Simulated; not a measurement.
# NiPdO2 (delafossite): which electronic and magnetic state is lowest, part 4 of 4

Which start takes NiPdO2 (delafossite) lowest in energy? The cell was built by placing the elements on the sites of a structure type; the runs don't test whether it is the stable form.

DFT PBE, scalar-relativistic, plane waves, PAW. The steps go on from the part before.

## (9) Going on from the lower state: volume 10.930 Å³/atom

input.yaml

```yaml
crystal:
  lattice:
    - [1.4548966572, -0.8399849767, 11.925446659]
    - [-1.4548966572, -0.8399849767, 11.925446659]
    - [0.0, -3.3599399067, 11.925446659]
  atoms:
    - { symbol: Pd, position: [0.0, 0.0, 1.0], spin: 0.05 }
    - { symbol: Ni, position: [0.5, 0.5, 0.75], spin: 0.74 }
    - { symbol: O, position: [0.1114546694, 0.1114546694, 0.9442726653] }
    - { symbol: O, position: [0.8885453306, 0.8885453306, 0.5557273347] }
    - { symbol: Pd, position: [0.0, 0.0, 0.5], spin: -0.05 }
    - { symbol: Ni, position: [0.5, 0.5, 0.25], spin: -0.74 }
    - { symbol: O, position: [0.1114546694, 0.1114546694, 0.4442726653] }
    - { symbol: O, position: [0.8885453306, 0.8885453306, 0.0557273347] }
basis:
  ecutwfc: 420
  ecutrho_ratio: 4
kpoints:
  mp_grid: { grid: [14, 14, 7] }
hamiltonian:
  xc: pbe
scf:
  occupations: { method: gaussian, width: 0.05 }
output:
  forces: true
  stress: true
  eigenvalues: true
  populations: true
magnetization:
  spin_polarized: true
relax:
  f_tol: 0.01
  max_steps: 40
  cell: { stress_tol: 0.1, fix: [volume] }
```

Started as:

```console
$ dft run input.yaml --threads 2 --pin off --max-ram 2662MiB --backend cpu --events-out ev --progress --plain --runs-dir out
```

The program printed:

```text
Warning: RAYON_NUM_THREADS=2 ignored (pool sized by the plan → 2); use --threads N
Engine: dft, aarch64-unknown-linux-gnu
Pseudopotentials: kind: paw
Pseudopotential: Pd, paw, valence charge 18, recommended cutoff 420 eV (normal), Pd.paw
Pseudopotential: Ni, paw, valence charge 18, recommended cutoff 420 eV (normal), Ni.paw
Pseudopotential: O, paw, valence charge 6, recommended cutoff 420 eV (normal), O.paw
Functional definition: PBE
  parameter kappa = 0.804
  parameter beta = 0.06672455060314922
  exchange = pbe_x(kappa = kappa, mu = beta*pi^2/3)
  correlation = pbe_c(beta = beta)
Crystal: 8 atoms, lattice volume = 87.444 Å³
Basis set: ecut = 420 eV, 1689 PW (Γ), exchange–correlation on 162×162×180 points (8 copies of the dense FFT grid, shifted against one another)
Bands: 59, of which v1, the nominal top of the filled ones, is band 48 counted from 1 (47 counted from 0)
Symmetry: 6 space group operations
Space group: R3m (ITA 160), of the structure as read, at distance tolerance 4.4e-5 Å
Magnetic group: BNS 160.68 (UNI 1298), of the structure as read, at distance tolerance 4.4e-5 Å
k-points: 144 of 1372 (time reversal used)
Non-local potential: Pd, projectors of the file, l = 0: 2, l = 1: 2, l = 2: 2, l = 3: 1
Non-local potential: Ni, projectors of the file, l = 0: 3, l = 1: 2, l = 2: 3, l = 3: 1
Non-local potential: O, projectors of the file, l = 0: 2, l = 1: 2, l = 2: 1
PAW form: soft (Blöchl's): semilocal exchange-correlation on the pseudo side does not see the compensation charge
PAW one-centre angular grid: Pd, 590 points (default); XC on 64 Gauss nodes
PAW one-centre angular grid: Ni, 590 points (default); XC on 64 Gauss nodes
PAW one-centre angular grid: O, 110 points (default); XC on 64 Gauss nodes
Initial density: superposition of atomic densities (chi_scale 0.1, normalization cell, long waves kept (reshape's long-wave potential 0.30 eV rms))
Starting moments: Σ|m| = 1.58 μB on 4 of 8 sites
Starting magnetic order: antiferromagnet; a translation exchanges its spin sublattices: spin-degenerate at every k-point
Initial wavefunctions: pseudopotential atomic-orbital guess
Functional: x = pbe(κ = 0.804, μ = 0.2195149727645171), c = pbe(β = 0.06672455060314922)
SCF iter   1: F=—  HF=-27888.115928 eV  |F-HF|=—  |Δ(HF+E_count)|=         —  Δρ=1.12e-1 (↑1.12e-1 ↓1.12e-1)  dr2=5.17e1  dr2_m=1.60e-1  M=0.000 μB ∫|m|=1.761 μB  β_m=0.30  ethr=3.10e-3  ⟨swp⟩=5.7  Hψ=28708  notcnv=0  defer=24
Mixer restart at iter 1: flushing history
preconditioner: auto → Kerker (q_TF=auto, 2.771 Å⁻¹)  [metal: Δε(μ)=0.010 eV  Ē_g=10.689 eV  σ=0.050 eV  W_gap=0.11  n_scr=34 (ndim 8)  ℏωp=31.8 eV  f_vac=0.001  D(μ)=8.78/eV (n_scr^D=94)]
spin=Collinear: Kerker preconditioning applied to the charge; magnetization (m = ρ↑ − ρ↓) channel mixes plain (no charge-response kernel on spin).
SCF iter   2: F=—  HF=-27890.432270 eV  |F-HF|=—  |Δ(HF+E_count)|=    2.32e0  Δρ=3.82e-2 (↑3.82e-2 ↓3.82e-2)  dr2=2.02e0  dr2_m=7.13e-2  M=0.000 μB ∫|m|=1.576 μB  β_m=0.31  ethr=3.10e-3  ⟨swp⟩=3.1  Hψ=18455  notcnv=0  defer=645
SCF iter   3: F=—  HF=-27890.240475 eV  |F-HF|=—  |Δ(HF+E_count)|=   1.92e-1  Δρ=2.75e-2 (↑2.75e-2 ↓2.75e-2)  dr2=2.08e0  dr2_m=4.00e-2  M=0.000 μB ∫|m|=1.630 μB  β_m=0.48  ethr=2.11e-3  ⟨swp⟩=2.0  Hψ=10558  notcnv=0  defer=700
SCF iter   4: F=—  HF=-27890.325847 eV  |F-HF|=—  |Δ(HF+E_count)|=   8.54e-2  Δρ=9.78e-3 (↑9.78e-3 ↓9.78e-3)  dr2=1.98e-1  dr2_m=1.14e-3  M=0.000 μB ∫|m|=1.661 μB  β_m=0.56  ethr=2.11e-3  ⟨swp⟩=2.1  Hψ=12555  notcnv=0  defer=742
SCF iter   5: F=—  HF=-27890.339530 eV  |F-HF|=—  |Δ(HF+E_count)|=         —  Δρ=3.50e-3 (↑3.50e-3 ↓3.50e-3)  dr2=5.48e-2  dr2_m=6.08e-4  M=0.000 μB ∫|m|=1.660 μB  β_m=0.56  ethr=2.06e-4  ⟨swp⟩=2.5  Hψ=14349  notcnv=0  defer=704
Mixer restart at iter 5: flushing history
SCF iter   6: F=—  HF=-27890.351277 eV  |F-HF|=—  |Δ(HF+E_count)|=   1.17e-2  Δρ=4.33e-3 (↑4.33e-3 ↓4.33e-3)  dr2=3.09e-2  dr2_m=3.64e-4  M=0.000 μB ∫|m|=1.632 μB  β_m=0.78  ethr=5.70e-5  ⟨swp⟩=1.0  Hψ=8496  notcnv=0  defer=704
SCF iter   7: F=—  HF=-27890.370654 eV  |F-HF|=—  |Δ(HF+E_count)|=   1.94e-2  Δρ=1.34e-3 (↑1.34e-3 ↓1.34e-3)  dr2=5.09e-3  dr2_m=1.25e-4  M=0.000 μB ∫|m|=1.624 μB  β_m=0.81  ethr=3.22e-5  ⟨swp⟩=2.0  Hψ=15706  notcnv=0  defer=704
SCF iter   8: F=—  HF=-27890.372025 eV  |F-HF|=—  |Δ(HF+E_count)|=   1.37e-3  Δρ=2.26e-3 (↑2.26e-3 ↓2.26e-3)  dr2=1.49e-2  dr2_m=4.20e-5  M=0.000 μB ∫|m|=1.615 μB  β_m=0.71  ethr=5.30e-6  ⟨swp⟩=2.0  Hψ=16717  notcnv=0  defer=704
SCF iter   9: F=—  HF=-27890.370774 eV  |F-HF|=—  |Δ(HF+E_count)|=   1.25e-3  Δρ=8.21e-4 (↑8.21e-4 ↓8.21e-4)  dr2=2.60e-3  dr2_m=1.17e-5  M=0.000 μB ∫|m|=1.616 μB  β_m=0.71  ethr=5.30e-6  ⟨swp⟩=2.0  Hψ=11482  notcnv=0  defer=704
SCF iter  10: F=—  HF=-27890.370540 eV  |F-HF|=—  |Δ(HF+E_count)|=   2.34e-4  Δρ=3.03e-4 (↑3.03e-4 ↓3.03e-4)  dr2=1.83e-4  dr2_m=3.81e-5  M=0.000 μB ∫|m|=1.625 μB  β_m=0.85  ethr=2.71e-6  ⟨swp⟩=1.9  Hψ=9769  notcnv=0  defer=704
SCF iter  11: F=—  HF=-27890.370589 eV  |F-HF|=—  |Δ(HF+E_count)|=   4.83e-5  Δρ=5.77e-5 (↑5.77e-5 ↓5.77e-5)  dr2=1.26e-5  dr2_m=1.86e-7  M=0.000 μB ∫|m|=1.627 μB  β_m=0.79  ethr=1.90e-7  ⟨swp⟩=2.0  Hψ=11841  notcnv=0  defer=704
SCF iter  12: F=—  HF=-27890.370592 eV  |F-HF|=—  |Δ(HF+E_count)|=   3.81e-6  Δρ=5.00e-5 (↑5.00e-5 ↓5.00e-5)  dr2=7.93e-6  dr2_m=7.46e-7  M=0.000 μB ∫|m|=1.627 μB  β_m=0.90  ethr=1.31e-8  ⟨swp⟩=2.5  Hψ=12807  notcnv=0  defer=704
SCF iter  13: F=—  HF=-27890.370593 eV  |F-HF|=—  |Δ(HF+E_count)|=   6.91e-7  Δρ=3.39e-5 (↑3.39e-5 ↓3.39e-5)  dr2=3.72e-6  dr2_m=2.27e-7  M=0.000 μB ∫|m|=1.627 μB  β_m=0.84  ethr=8.26e-9  ⟨swp⟩=1.0  Hψ=8498  notcnv=0  defer=704
SCF iter  14: F=—  HF=-27890.370593 eV  |F-HF|=—  |Δ(HF+E_count)|=   2.71e-8  Δρ=9.22e-6 (↑9.22e-6 ↓9.22e-6)  dr2=3.17e-7  dr2_m=5.89e-10  M=0.000 μB ∫|m|=1.627 μB  β_m=0.92  ethr=3.88e-9  ⟨swp⟩=1.0  Hψ=8496  notcnv=0  defer=704
SCF iter  15: F=—  HF=-27890.370593 eV  |F-HF|=—  |Δ(HF+E_count)|=   1.71e-8  Δρ=2.48e-6 (↑2.48e-6 ↓2.48e-6)  dr2=2.81e-8  dr2_m=5.09e-11  M=0.000 μB ∫|m|=1.627 μB  β_m=0.87  ethr=3.30e-10  ⟨swp⟩=1.1  Hψ=8506  notcnv=0  defer=704
SCF iter  16: F=-27890.370593 eV  HF=-27890.370593 eV  |F-HF|=1.19e-9  |Δ(HF+E_count)|=   2.11e-9  Δρ=5.92e-7 (↑5.92e-7 ↓5.92e-7)  dr2=1.57e-9  dr2_m=7.30e-11  M=0.000 μB ∫|m|=1.627 μB  ethr=2.92e-11  ⟨swp⟩=9.3  Hψ=33954  notcnv=0
SCF 1 converged in 16 iterations: F = -27890.370593 eV  dr2 = 1.57e-9
relax step   1: F+E_penalty+E_count = -27890.37059301 eV  Δ(F+E_penalty+E_count) = +0.000e0 eV  max|allowed force component| = 1.880e-2 eV/Å  Δτ_max = 0.0000 Å  P = +0.697 GPa  Ω = 87.444 Å³  fix = [volume]  reactions: volume +0.697 GPa  (16 SCF iters, dr2 threshold 1.00e-7 eV, accepted)
Initial density: handed on by an earlier stage of this run
Starting moments: Σ|m| = 1.58 μB on 4 of 8 sites; this step starts from the density that it was given
Initial wavefunctions: those handed on with the density
iter 1 solved again at ethr=2.25e-7 eV; its pass at ethr=3.10e-3 eV (dr2=2.16e-4 eV) is discarded
SCF iter   1: F=—  HF=-27890.371662 eV  |F-HF|=—  |Δ(HF+E_count)|=         —  Δρ=3.81e-4 (↑3.81e-4 ↓3.81e-4)  dr2=1.83e-4  dr2_m=4.54e-5  M=0.000 μB ∫|m|=1.621 μB  β_m=0.65  ethr=2.25e-7  ⟨swp⟩=2.5  Hψ=34465  notcnv=0
preconditioner: auto → none  [metal: Δε(μ)=0.015 eV  Ē_g=10.949 eV  σ=0.050 eV  W_gap=0.17  n_scr=8 (ndim 8)  ℏωp=31.8 eV  f_vac=0.011  D(μ)=3.12/eV (n_scr^D=20)]
SCF iter   2: F=—  HF=-27890.371723 eV  |F-HF|=—  |Δ(HF+E_count)|=   6.06e-5  Δρ=3.25e-4 (↑3.25e-4 ↓3.25e-4)  dr2=4.03e-4  dr2_m=2.44e-5  M=0.000 μB ∫|m|=1.628 μB  β_m=0.30  ethr=1.91e-7  ⟨swp⟩=2.0  Hψ=13098  notcnv=0
SCF iter   3: F=—  HF=-27890.371657 eV  |F-HF|=—  |Δ(HF+E_count)|=   6.56e-5  Δρ=1.36e-4 (↑1.36e-4 ↓1.36e-4)  dr2=9.54e-6  dr2_m=4.06e-6  M=0.000 μB ∫|m|=1.623 μB  β_m=0.43  ethr=1.91e-7  ⟨swp⟩=2.0  Hψ=12506  notcnv=0
SCF iter   4: F=—  HF=-27890.371665 eV  |F-HF|=—  |Δ(HF+E_count)|=   7.89e-6  Δρ=4.43e-5 (↑4.43e-5 ↓4.43e-5)  dr2=3.91e-6  dr2_m=2.26e-7  M=0.000 μB ∫|m|=1.623 μB  β_m=0.37  ethr=9.93e-9  ⟨swp⟩=2.0  Hψ=14760  notcnv=0
SCF iter   5: F=—  HF=-27890.371665 eV  |F-HF|=—  |Δ(HF+E_count)|=   2.69e-7  Δρ=1.10e-5 (↑1.10e-5 ↓1.10e-5)  dr2=1.11e-7  dr2_m=6.17e-8  M=0.000 μB ∫|m|=1.623 μB  β_m=0.40  ethr=4.07e-9  ⟨swp⟩=2.2  Hψ=12694  notcnv=0
SCF iter   6: F=—  HF=-27890.371665 eV  |F-HF|=—  |Δ(HF+E_count)|=   1.27e-7  Δρ=7.34e-6 (↑7.34e-6 ↓7.34e-6)  dr2=2.55e-8  dr2_m=3.06e-8  M=0.000 μB ∫|m|=1.623 μB  β_m=0.62  ethr=1.16e-10  ⟨swp⟩=2.0  Hψ=12431  notcnv=0
SCF iter   7: F=-27890.371665 eV  HF=-27890.371665 eV  |F-HF|=2.86e-7  |Δ(HF+E_count)|=   1.30e-7  Δρ=7.48e-6 (↑7.48e-6 ↓7.48e-6)  dr2=3.04e-7  dr2_m=5.81e-9  M=0.000 μB ∫|m|=1.623 μB  ethr=2.65e-11  ⟨swp⟩=2.0  Hψ=22861  notcnv=0
SCF 2 converged in 7 iterations: F = -27890.371665 eV  dr2 = 3.04e-7
relax step   2: F+E_penalty+E_count = -27890.37166452 eV  Δ(F+E_penalty+E_count) = -1.072e-3 eV  max|allowed force component| = 1.499e-2 eV/Å  Δτ_max = 0.0012 Å  P = +0.505 GPa  Ω = 87.444 Å³  energy of the carried Pulay correction = -2.902e-16 eV  fix = [volume]  reactions: volume +0.505 GPa  (7 SCF iters, dr2 threshold 8.00e-7 eV, accepted)
Basis set: ecut = 420 eV, 1701 PW (Γ), exchange–correlation on 162×162×180 points (8 copies of the dense FFT grid, shifted against one another)
iter 1 solved again at ethr=1.12e-7 eV; its pass at ethr=3.10e-3 eV (dr2=1.08e-4 eV) is discarded
SCF iter   1: F=—  HF=-27890.371845 eV  |F-HF|=—  |Δ(HF+E_count)|=         —  Δρ=2.47e-4 (↑2.47e-4 ↓2.47e-4)  dr2=9.77e-5  dr2_m=2.60e-5  M=0.000 μB ∫|m|=1.618 μB  β_m=0.65  ethr=1.12e-7  ⟨swp⟩=2.0  Hψ=33851  notcnv=0
preconditioner: auto → none  [metal: Δε(μ)=0.016 eV  Ē_g=10.948 eV  σ=0.050 eV  W_gap=0.18  n_scr=8 (ndim 8)  ℏωp=31.8 eV  f_vac=0.011  D(μ)=3.08/eV (n_scr^D=20)]
SCF iter   2: F=—  HF=-27890.371876 eV  |F-HF|=—  |Δ(HF+E_count)|=   3.14e-5  Δρ=2.57e-4 (↑2.57e-4 ↓2.57e-4)  dr2=2.72e-4  dr2_m=1.56e-5  M=0.000 μB ∫|m|=1.624 μB  β_m=0.29  ethr=1.02e-7  ⟨swp⟩=2.0  Hψ=13079  notcnv=0
SCF iter   3: F=—  HF=-27890.371835 eV  |F-HF|=—  |Δ(HF+E_count)|=   4.15e-5  Δρ=8.12e-5 (↑8.12e-5 ↓8.12e-5)  dr2=3.61e-6  dr2_m=2.11e-6  M=0.000 μB ∫|m|=1.620 μB  β_m=0.42  ethr=1.02e-7  ⟨swp⟩=2.0  Hψ=12509  notcnv=0
SCF iter   4: F=—  HF=-27890.371838 eV  |F-HF|=—  |Δ(HF+E_count)|=   3.08e-6  Δρ=4.74e-5 (↑4.74e-5 ↓4.74e-5)  dr2=6.29e-6  dr2_m=5.25e-7  M=0.000 μB ∫|m|=1.620 μB  β_m=0.32  ethr=3.76e-9  ⟨swp⟩=2.1  Hψ=12232  notcnv=0
SCF iter   5: F=—  HF=-27890.371837 eV  |F-HF|=—  |Δ(HF+E_count)|=   4.84e-7  Δρ=1.97e-5 (↑1.97e-5 ↓1.97e-5)  dr2=6.83e-7  dr2_m=1.89e-7  M=0.000 μB ∫|m|=1.620 μB  β_m=0.29  ethr=3.76e-9  ⟨swp⟩=2.0  Hψ=11638  notcnv=0
SCF iter   6: F=—  HF=-27890.371837 eV  |F-HF|=—  |Δ(HF+E_count)|=   3.46e-8  Δρ=1.26e-5 (↑1.26e-5 ↓1.26e-5)  dr2=1.06e-7  dr2_m=1.07e-7  M=0.000 μB ∫|m|=1.620 μB  β_m=0.57  ethr=7.12e-10  ⟨swp⟩=2.3  Hψ=11725  notcnv=0
SCF iter   7: F=—  HF=-27890.371838 eV  |F-HF|=—  |Δ(HF+E_count)|=   1.52e-7  Δρ=9.83e-6 (↑9.83e-6 ↓9.83e-6)  dr2=1.55e-7  dr2_m=2.93e-8  M=0.000 μB ∫|m|=1.620 μB  β_m=0.55  ethr=1.10e-10  ⟨swp⟩=2.0  Hψ=12531  notcnv=0
SCF iter   8: F=-27890.371838 eV  HF=-27890.371838 eV  |F-HF|=2.45e-8  |Δ(HF+E_count)|=  4.26e-10  Δρ=2.73e-6 (↑2.73e-6 ↓2.73e-6)  dr2=2.79e-8  dr2_m=4.81e-10  M=0.000 μB ∫|m|=1.620 μB  ethr=1.10e-10  ⟨swp⟩=2.0  Hψ=24714  notcnv=0
SCF 3 converged in 8 iterations: F = -27890.371838 eV  dr2 = 2.79e-8
relax step   3: F+E_penalty+E_count = -27890.37183761 eV  Δ(F+E_penalty+E_count) = -1.731e-4 eV  max|allowed force component| = 5.454e-3 eV/Å  Δτ_max = 0.0003 Å  P = +0.406 GPa  Ω = 87.444 Å³  fix = [volume]  reactions: volume +0.406 GPa  (8 SCF iters, dr2 threshold 3.42e-7 eV, accepted)
Initial wavefunctions: pseudopotential atomic-orbital guess (no wavefunctions were taken with the density)
iter 1 solved again at ethr=1.75e-7 eV; its pass at ethr=3.10e-3 eV (dr2=1.68e-4 eV) is discarded
SCF iter   1: F=—  HF=-27890.371600 eV  |F-HF|=—  |Δ(HF+E_count)|=         —  Δρ=9.06e-5 (↑9.06e-5 ↓9.06e-5)  dr2=6.33e-7  dr2_m=5.05e-7  M=0.000 μB ∫|m|=1.620 μB  β_m=0.65  ethr=1.75e-7  ⟨swp⟩=3.0  Hψ=51655  notcnv=0
preconditioner: auto → none  [metal: Δε(μ)=0.024 eV  Ē_g=10.946 eV  σ=0.050 eV  W_gap=0.25  n_scr=8 (ndim 8)  ℏωp=31.8 eV  f_vac=0.011  D(μ)=3.04/eV (n_scr^D=14)]
Step cancelled. What follows is not a result of the run: it is the report of the last solve that finished, which converged after 8 SCF iterations.
Magnetization: 0.0000 μB (48.0000 up, 48.0000 down)
Absolute magnetization: 1.6244 μB (∫|ρ↑−ρ↓|, with the PAW one-centre terms)
Spin contamination: 0.7841 ħ² per cell (⟨S²⟩ above its minimum at these occupations)
Per-site moments (μB) at R_I (Å): [(-1.956204567913755e-6, 0.8244647180523658), (0.6698994337195596, 0.8038912496546751), (-0.03263295485148859, 0.8038943601105466), (-0.03263188038321435, 0.8038912496546754), (1.9562045679066833e-6, 0.8244647180523658), (-0.6698994337195598, 0.8038912496546754), (0.032632954851488545, 0.8038943601105467), (0.03263188038321444, 0.8038912496546751)]
Free energy (F): -27890.371838 eV
Harris-Foulkes:  -27890.371838 eV  (|F-HF|=2.45e-8)
Internal energy: -27890.368041 eV  (E = F + TS)
E sigma→0 (E₀):  -27890.369939 eV
Entropy (-TS):   -0.003796 eV (-0.475 meV/atom)
Fermi energy:    13.550600 eV
--- Per-component energies (eV) ---
  E_band       = -1177.637386
  E_kinetic    = 2273.828364
  E_local      = -13826.915933  (includes V_loc(G=0)·N_el)
  E_nonlocal   = 1897.388353
  E_hartree    = 5661.765079
  E_xc         = -796.016787
  E_vxc        = -1010.632382  (∫ρ·V_xc dr)
  E_paw        = -11383.289229  (= ΣΔE_a)
  E_vpaw       = -1834.836765  (= ΣTr[D̂ρ^β])
  E_aug_tail   = 0.010871  (compensation charges beyond the density's cutoff)
  E_ewald      = -11717.138760
  E_smearing   = -0.003796  (= −TS)
  E_closure    = -0.000000  (closes the sum)
  Σ components = -27890.371838   (vs F -27890.371838, Δ=0.00e0)
--- Forces (eV/Å), atoms counted from 1 ---
  atom   1  Pd     0.00000000    -0.00000000     0.00014388
  atom   2  Ni    -0.00000000     0.00000000    -0.00016980
  atom   3  O      0.00000000    -0.00000000     0.00545360
  atom   4  O     -0.00000000     0.00000000    -0.00542795
  atom   5  Pd     0.00000000    -0.00000000     0.00014388
  atom   6  Ni    -0.00000000     0.00000000    -0.00016980
  atom   7  O      0.00000000    -0.00000000     0.00545360
  atom   8  O     -0.00000000     0.00000000    -0.00542795
  max |Σ_I F_I| component: 5.35e-7 eV/Å
--- Stress (GPa, compression-positive) ---
       -0.242496      -0.000000       0.000000
       -0.000000      -0.242496      -0.000000
        0.000000      -0.000000      -0.214013
  P = ⅓ Tr σ = -0.2330 GPa (-2.330 kbar)
--- Band table (eV; the first three rows and the last of 288) ---
  k-point 0 ↑: bands = ["-91.0435", "-90.1441", "-70.8714", "-70.8714", "-51.4384", "-51.4384", "-51.3435", "-50.5755", "-50.5755", "-50.4453", "-36.9589", "-36.9589", "-36.3241", "-36.3241", "-36.3241", "-36.3241", "-6.9073", "-6.7247", "-5.4765", "-5.2073", "5.3714", "6.5724", "7.5743", "7.5743", "8.0172", "8.0472", "8.0472", "8.7756", "8.8401", "9.9403", "10.2066", "10.2066", "10.9130", "10.9130", "10.9795", "10.9795", "11.0996", "11.0996", "11.1244", "11.1244", "11.5173", "11.5173", "11.7720", "11.8807", "11.8807", "12.2842", "12.8252", "12.8252", "14.2239", "14.2239", "15.0332", "15.0332", "16.2889", "17.7941", "18.4279", "19.7714", "22.0871", "22.4501", "25.0343"]
  k-point 1 ↑: bands = ["-91.0430", "-90.1437", "-70.8683", "-70.8683", "-51.4443", "-51.4399", "-51.3427", "-50.5817", "-50.5770", "-50.4444", "-36.9551", "-36.9551", "-36.3562", "-36.3562", "-36.3322", "-36.3322", "-6.7074", "-6.5239", "-5.4384", "-5.1788", "5.5828", "6.7836", "7.0265", "7.4187", "7.6717", "8.1494", "8.5779", "9.0056", "9.1871", "9.6252", "9.8120", "9.9299", "10.2754", "10.2940", "10.9479", "10.9631", "11.2005", "11.3773", "11.4120", "11.4247", "11.4322", "11.6573", "11.7662", "11.9560", "12.0197", "12.1817", "12.6560", "12.8031", "13.8107", "14.1301", "14.5932", "14.9417", "16.6578", "17.7958", "19.4536", "20.6624", "22.5280", "23.3646", "25.3821"]
  k-point 2 ↑: bands = ["-91.0419", "-90.1425", "-70.8613", "-70.8613", "-51.4574", "-51.4431", "-51.3408", "-50.5955", "-50.5805", "-50.4425", "-36.9465", "-36.9465", "-36.4278", "-36.4278", "-36.3502", "-36.3502", "-6.2087", "-6.0204", "-5.3714", "-5.1323", "6.0098", "6.5329", "6.8675", "7.1093", "7.8535", "7.8663", "8.0898", "8.3604", "8.7374", "9.3254", "9.6942", "9.8093", "9.9619", "9.9799", "10.9934", "11.2409", "11.4541", "11.4904", "11.6564", "11.7368", "12.0213", "12.1017", "12.1356", "12.1822", "12.1990", "12.2247", "12.3362", "12.5559", "13.2503", "14.0249", "14.0827", "14.8623", "17.2371", "17.6189", "21.5348", "22.3104", "23.2473", "25.0147", "25.7608"]
  k-point 143 ↓: bands = ["-91.0434", "-90.1440", "-70.8706", "-70.8706", "-51.4399", "-51.4388", "-51.3433", "-50.5772", "-50.5759", "-50.4451", "-36.9579", "-36.9579", "-36.3326", "-36.3326", "-36.3263", "-36.3262", "-6.8040", "-6.7388", "-5.3588", "-5.2938", "5.8284", "5.9215", "7.4452", "7.6047", "7.8441", "8.0636", "8.8196", "8.8424", "9.2680", "9.3691", "10.1133", "10.2517", "10.2777", "10.3818", "11.0225", "11.0476", "11.1191", "11.1321", "11.1791", "11.2154", "11.5831", "11.6077", "11.9083", "12.1307", "12.2897", "12.2950", "12.4939", "12.5128", "14.1740", "14.2735", "14.8824", "14.9791", "16.8540", "16.9573", "19.5442", "19.6405", "22.3307", "22.3739", "25.5355"]
End of that report.
Error: SIGTERM received: cancelled by the caller after 1 completed SCF iterations
```

Wall time 4.5 min (2 threads of Arm Neoverse V1, shared host).

The run was stopped at its time limit, so none of its numbers is used.

## (10) What came out

The summary covers parts 1 to 4.

```
             quantity                                                                value
lowest magnetic start  antiferromagnetic, doubled cell, propagation vector (1/2, 1/2, 1/2)
   next in this table                                                  5.9 meV/atom higher
```

**Reading.** The lowest state comes from the start «antiferromagnetic, doubled cell, propagation vector (1/2, 1/2, 1/2)»; the next lies 5.9 meV/atom higher. The start «antiferromagnetic in the cell, signs +-» ended with parallel moments, so the order typed was lost. At this cell, forbidding spin polarisation costs 9 meV/atom. Only a few orders and starts were tried, so a lower state isn't excluded.
